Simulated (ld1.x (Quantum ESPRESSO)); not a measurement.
# Pseudopotential generation for fluorine: TM, LDA (PW92)

Aim: build the potential from the settings below, then test how well it stands in for the atom: other configurations, scattering, ghost states and the plane-wave cutoff that it needs.

The numbers are computed with ld1.x (Quantum ESPRESSO) 7.5 (LDA (PW92), scalar-relativistic, spin-unpolarised reference atom).

## Step 1: The atom and the settings

The settings as typed:

```
element                 : fluorine (F, Z = 9)
type                    : norm-conserving Troullier–Martins (Kleinman–Bylander form)
frozen core             : [He]
valence charge          : 7
reference configuration : 2s2 2p5
partial waves           : 2p (bound): rc 1.65 bohr; 3d channel at 0.35 Ry: rc 1.30 bohr; 2s (bound): rc 0.75 bohr
local potential         : the s channel
core correction         : Bessel-smoothed model core inside 0.50 bohr
```

The nodes and maxima of the atom's own shells, from an earlier all-electron run, set the scale for the radii.

All-electron outer shells of the reference configuration (LDA (PW92), scalar-relativistic, ld1.x):

```
shell  level (eV)  outermost node (bohr)  outermost maximum (bohr)
   1s     -658.94                      –                      0.12
   2s      -29.65                   0.24                      0.77
   2p      -11.30                      –                      0.71
```

## Step 2: Generating the potential

The input, F.in:

```
 &input
   title='F', zed=9., rel=1, dft='PW', iswitch=3,
   config='[He] 2s2 2p5 3d-2',
   nld=3, rlderiv=1.80, eminld=-4.0, emaxld=5.0, deld=0.02
 /
 &inputp
   pseudotype=2, tm=.true., lloc=0,
   nlcc=.true., new_core_ps=.true., rcore=0.50,
   file_pseudopw='F.UPF', file_wfcaegen='ae.wfc', file_wfcncgen='nc.wfc', file_beta='beta', file_chi='chi'
 /
3
2P  2  1   5.00   0.00  1.65  1.65  0.0
3D  3  2  -2.00   0.35  1.30  1.30  0.0
2S  1  0   2.00   0.00  0.75  0.75  0.0
 &test
   configts(1)='2s2 2p5'
 /
```

Launch:

```
$ ld1.x < F.in > F.out
```

Output in F.out (without the banner and most projector matrices):

```text
     Program LD1 v.7.5
     --------------------------- All-electron run ----------------------------

     F
     scalar relativistic calculation

     atomic number is  9.00
     dft =PW   lsd =0 sic =0 latt =0  beta=0.20 tr2=1.0E-14
     Exchange-correlation= PW
                           (   1   4   0   0   0   0   0)
     mesh =1105 r(mesh) =  99.76081 a.u. xmin = -7.00 dx = 0.01250
     1 Ry =  13.60569312 eV, c = 137.03599908

     n l     nl                  e(Ry)          e(Ha)          e(eV)
     1 0     1S 1( 2.00)       -48.4315       -24.2158      -658.9448
     2 0     2S 1( 2.00)        -2.1792        -1.0896       -29.6490
     2 1     2P 1( 5.00)        -0.8302        -0.4151       -11.2953

     final scf error:  5.0E-15 reached in  40 iterations

     Etot =    -198.377594 Ry,     -99.188797 Ha,   -2699.064669 eV

     Ekin =     197.872565 Ry,      98.936283 Ha,    2692.193401 eV
     Encl =    -476.135291 Ry,    -238.067645 Ha,   -6478.150648 eV
     Eh   =      99.142751 Ry,      49.571376 Ha,    1348.905851 eV
     Exc  =     -19.257620 Ry,      -9.628810 Ha,    -262.013274 eV

     normalization and overlap integrals

     s(1S/1S) =  1.000000  <r> =   0.1772  <r2> =    0.0424  r(max) =   0.1154
     s(2S/2S) =  1.000000  <r> =   1.0100  <r2> =    1.2456  r(max) =   0.7713
     s(2P/2P) =  1.000000  <r> =   1.1044  <r2> =    1.6353  r(max) =   0.7066

     ------------------------ End of All-electron run ------------------------

     --------------------- Generating NC pseudopotential ---------------------

      Generating local pot.: lloc=0, matching radius rcloc =   0.7500

      Computing core charge for nlcc:

       r > 0.50 : true rho core
      Core charge pseudized with two Bessel functions
      Integrated core pseudo-charge :   0.46

      Wfc   2P  rcut= 1.653  Using Troullier-Martins method

      Wfc   3D  rcut= 1.288  Using Troullier-Martins method

     ------------------- End of pseudopotential generation -------------------

     [... the all-electron block is printed once more ...]


     Computing logarithmic derivative in   1.79328
     Computing logarithmic derivative in   1.79328
     Computing the partial wave expansion
       no projector for channel:   0
     R is outside the sphere for l=    1 j= 0.00
     R is outside the sphere for l=    2 j= 0.00

     ---------------------- Testing the pseudopotential ----------------------

     F
     scalar relativistic calculation

     atomic number is  9.00   valence charge is  7.00
     dft =PW   lsd =0 sic =0 latt =0  beta=0.20 tr2=1.0E-14
     mesh =1105 r(mesh) =  99.76081 xmin = -7.00 dx = 0.01250

     n l     nl             e AE (Ry)        e PS (Ry)    De AE-PS (Ry)
     1 0     2S   1( 2.00)       -2.17916       -2.17923        0.00006
     2 1     2P   1( 5.00)       -0.83019       -0.83019        0.00000

     eps = 3.1E-15  iter = 20

     Etot =    -198.377594 Ry,     -99.188797 Ha,   -2699.064669 eV
     Etotps =   -47.965832 Ry,     -23.982916 Ha,    -652.608393 eV

     Ekin =      30.612854 Ry,      15.306427 Ha,     416.509092 eV
     Encl =     -99.553864 Ry,     -49.776932 Ha,   -1354.499327 eV
     Ehrt =      41.173977 Ry,      20.586989 Ha,     560.200499 eV
     Ecxc =      -9.714132 Ry,      -4.857066 Ha,    -132.167494 eV
     (Ecc =      -0.836735 Ry,      -0.418368 Ha,     -11.384360 eV)
     Epseu=     -10.484667 Ry,      -5.242334 Ha,    -142.651164 eV

     ---------------------- End of pseudopotential test ----------------------
```

Run time: 1.4 s. Hardware: 1 thread of Neoverse-N1, shared host. This counts the later configuration tests of the new file too.

All-electron and pseudo partial waves u(r) = r·R(r), from the program's wave files:

```
r (bohr)    2s AE   2s PS   2p AE   2p PS
   0.082  -0.4500  0.0960  0.1008  0.0315
   0.165  -0.3057  0.2023  0.2923  0.1232
   0.248   0.0146  0.3267  0.4832  0.2621
   0.330   0.3354  0.4726  0.6396  0.4267
   0.413   0.6027  0.6377  0.7572  0.5986
   0.495   0.7954  0.7958  0.8354  0.7518
   0.578   0.9227  0.9205  0.8819  0.8732
   0.660   0.9925  0.9923  0.9019  0.9504
   0.742   1.0194  1.0194  0.9025  0.9843
   0.825   1.0140  1.0140  0.8885  0.9804
   0.908   0.9858  0.9858  0.8642  0.9484
   0.990   0.9428  0.9428  0.8334  0.9000
   1.072   0.8904  0.8904  0.7982  0.8445
   1.155   0.8321  0.8321  0.7600  0.7879
   1.238   0.7715  0.7715  0.7206  0.7347
   1.320   0.7116  0.7116  0.6814  0.6872
   1.402   0.6531  0.6531  0.6426  0.6443
   1.485   0.5963  0.5963  0.6043  0.6045
   1.568   0.5425  0.5425  0.5672  0.5672
   1.650   0.4927  0.4927  0.5320  0.5320
   1.733   0.4459  0.4459  0.4980  0.4980
   1.815   0.4031  0.4031  0.4661  0.4661
   1.898   0.3633  0.3633  0.4354  0.4354
   1.980   0.3274  0.3274  0.4068  0.4068
   2.062   0.2945  0.2945  0.3798  0.3798
   2.145   0.2643  0.2643  0.3540  0.3540
```

(Part 1 of 2 ends here.)
